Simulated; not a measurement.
# Zn3Ge: one candidate of a structure search, part 3 of 3

Aim: relax a trial structure of Zn3Ge and see where it ends.

DFT PBE, scalar-relativistic, plane waves, PAW. The steps go on from the part before.

## (5) Final relaxation

The end of the coarse run is made exact in the group found at a tolerance of 0.06 Å and reduced to its primitive cell.

Contents of input.yaml:

```yaml
crystal:
  lattice:
    - [5.0613527142, 0.0, 0.0]
    - [0.0, 5.0613527142, 0.0]
    - [0.0, 0.0, 2.8361977511]
  atoms:
    - { symbol: Zn, position: [0.5, 0.0, 0.0] }
    - { symbol: Zn, position: [0.0, 0.5, 0.0] }
    - { symbol: Zn, position: [0.0, 0.0, 0.0] }
    - { symbol: Ge, position: [0.5, 0.5, 0.5] }
basis:
  ecutwfc: 420
kpoints:
  mp_grid: { grid: [10, 10, 16] }
hamiltonian:
  xc: pbe
scf:
  occupations: { method: gaussian, width: 0.1 }
output:
  forces: true
  stress: true
  eigenvalues: true
relax:
  adjacent_minimum: "off"
  f_tol: 0.01
  max_steps: 80
  cell: { stress_tol: 0.05 }
```

Run with:

```console
> dft run input.yaml --threads 1 --pin off --max-ram 2560MiB --backend cpu --events-out ev --progress --plain --runs-dir out
```

Output (excerpt; [...] marks lines left out):

```text
Warning: RAYON_NUM_THREADS=1 ignored (pool sized by the plan → 1); use --threads N
[...]
Pseudopotentials: kind: paw
Pseudopotential: Zn, paw, valence charge 12, recommended cutoff 420 eV (normal), Zn.paw
Pseudopotential: Ge, paw, valence charge 14, recommended cutoff 420 eV (normal), Ge.paw
Functional definition: PBE
[...]
Crystal: 4 atoms, lattice volume = 72.656 Å³
[...]
  F+E_penalty+E_count = -14251.15473835 eV   max|allowed force component| = 2.475e-29 eV/Å   (the final SCF, on the basis selected at the relaxed cell)
  cell:  # Å, volume = 72.5231 Å³
    - [5.138884118396074, 0.0, 0.0]
    - [0.0, 5.138884118396074, 0.0]
    - [0.0, 0.0, 2.7462432174041793]
  atoms:
    - { symbol: Zn, position: [0.5, 6.62748424361913e-35, 0.0] }
    - { symbol: Zn, position: [5.001139598440659e-34, 0.5, 0.0] }
    - { symbol: Zn, position: [-2.9361516191352324e-34, -4.8028849159453596e-35, 0.0] }
    - { symbol: Ge, position: [0.5, 0.5, 0.49999999999999994] }
```

Wall time 2.6 min (1 thread of Arm Neoverse V1, shared host); peak memory 0.58 GiB.

Relaxation path:

| step | E - E(step 1) (eV/cell) | largest force component (eV/Å) | pressure (GPa) | volume (Å³) |
| --- | --- | --- | --- | --- |
| 1 | 0.0000 | 0.0000 | 0.07 | 72.66 |
| 2 | -0.0249 | 0.0000 | 0.39 | 72.04 |
| 3 | -0.0280 | 0.0000 | -0.10 | 72.66 |
| 4 | -0.0282 | 0.0000 | 0.04 | 72.47 |
| 5 | -0.0282 | 0.0000 | 0.00 | 72.52 |
| 6 | -0.0282 | 0.0000 | -0.01 | 72.52 |

Step 1 is the start. Step 6 repeats the geometry before it on a plane-wave basis chosen anew for that cell, so its energy need not be comparable with the rows above.

|  | before | after | change |
| --- | --- | --- | --- |
| a (Å) | 5.061 | 5.139 | +1.5 % |
| b (Å) | 5.061 | 5.139 | +1.5 % |
| c (Å) | 2.836 | 2.746 | -3.2 % |
| volume (Å³/atom) | 18.16 | 18.13 | -0.2 % |
| shortest distance (Å) | 2.531 | 2.569 | +1.5 % |
| space group (0.01 Å) | P4/mmm | P4/mmm | same |

Forces and stress were held to the start's 16 operations: a distortion of lower symmetry was not tested.

## (6) Variant: pseudopotentials.kind nc, pseudopotentials.accuracy standard, ecutwfc left out

Contents of input.yaml:

```yaml
crystal:
  lattice:
    - [5.1388841184, 0.0, 0.0]
    - [0.0, 5.1388841184, 0.0]
    - [0.0, 0.0, 2.7462432174]
  atoms:
    - { symbol: Zn, position: [0.5, 0.0, 0.0] }
    - { symbol: Zn, position: [0.0, 0.5, 0.0] }
    - { symbol: Zn, position: [0.0, 0.0, 0.0] }
    - { symbol: Ge, position: [0.5, 0.5, 0.5] }
kpoints:
  mp_grid: { grid: [10, 10, 16] }
hamiltonian:
  xc: pbe
  pseudopotentials: { kind: nc, accuracy: standard }
scf:
  occupations: { method: gaussian, width: 0.1 }
output:
  forces: true
  eigenvalues: true
  stress: true
```

Run with:

```console
> dft run input.yaml --threads 1 --pin off --max-ram 2560MiB --backend cpu --events-out ev --progress --plain --runs-dir out
```

Output (excerpt; [...] marks lines left out):

```text
Warning: RAYON_NUM_THREADS=1 ignored (pool sized by the plan → 1); use --threads N
[...]
Pseudopotentials: kind: nc
Pseudopotential: Zn, nc, valence charge 20, recommended cutoff 1142.878222 eV (normal), Zn.nc.paw (PseudoDojo's, or run here from an input of PseudoDojo's; its table is named by hamiltonian.pseudopotentials.accuracy)
[...]
--- Forces (eV/Å), atoms counted from 1 ---
  atom   1  Zn     0.00000000     0.00000000     0.00000000
  atom   2  Zn     0.00000000     0.00000000     0.00000000
  atom   3  Zn    -0.00000000     0.00000000     0.00000000
  atom   4  Ge     0.00000000    -0.00000000     0.00000000
[...]
--- Stress (GPa, compression-positive) ---
       -0.055828       0.000000       0.000000
        0.000000      -0.055828       0.000000
        0.000000       0.000000      -0.037526
  P = ⅓ Tr σ = -0.0497 GPa (-0.497 kbar)
--- Band table (eV; the first three rows and the last of 189) ---
[...]
```

It took 1.9 min on 1 thread of Arm Neoverse V1, shared host; peak memory 1.4 GiB.

| run | ending | energy change | pressure (GPa) | gap (eV) | force (eV/Å) | cycles | time |
| --- | --- | --- | --- | --- | --- | --- | --- |
| step 5 | converged | - | 0.0 | 0.00 | 0.00 | - | 2.6 min |
| variant | converged | not comparable | 0.0 | 0.00 | 0.00 | 9 | 1.9 min |

A change of potentials puts the total energy on another scale; pressure, gap, moments and forces, where computed, barely move.

## (7) What came out

This closing draws on all 3 parts. Changes of volume or cell count from the first structure of part 1.

```
                              quantity                                                                      value
symmetry at the end (tolerance 0.05 Å)                                               space group P4/mmm (No. 123)
                     conventional cell  a = 5.139 Å, b = 5.139 Å, c = 2.746 Å, α = 90.00°, β = 90.00°, γ = 90.00°
                                volume                                                              18.13 Å³/atom
              energy over the elements                                                              +0.23 eV/atom
                       gap on the mesh                                                               none (metal)
```

**Reading.** The space group P4/mmm (No. 123) is kept, and the volume per atom grows by 1.5 % from the first guess. The formation energy is positive, so the separate elements lie lower. No finished test with a distortion of lower symmetry is shown, so the end may be a saddle point.
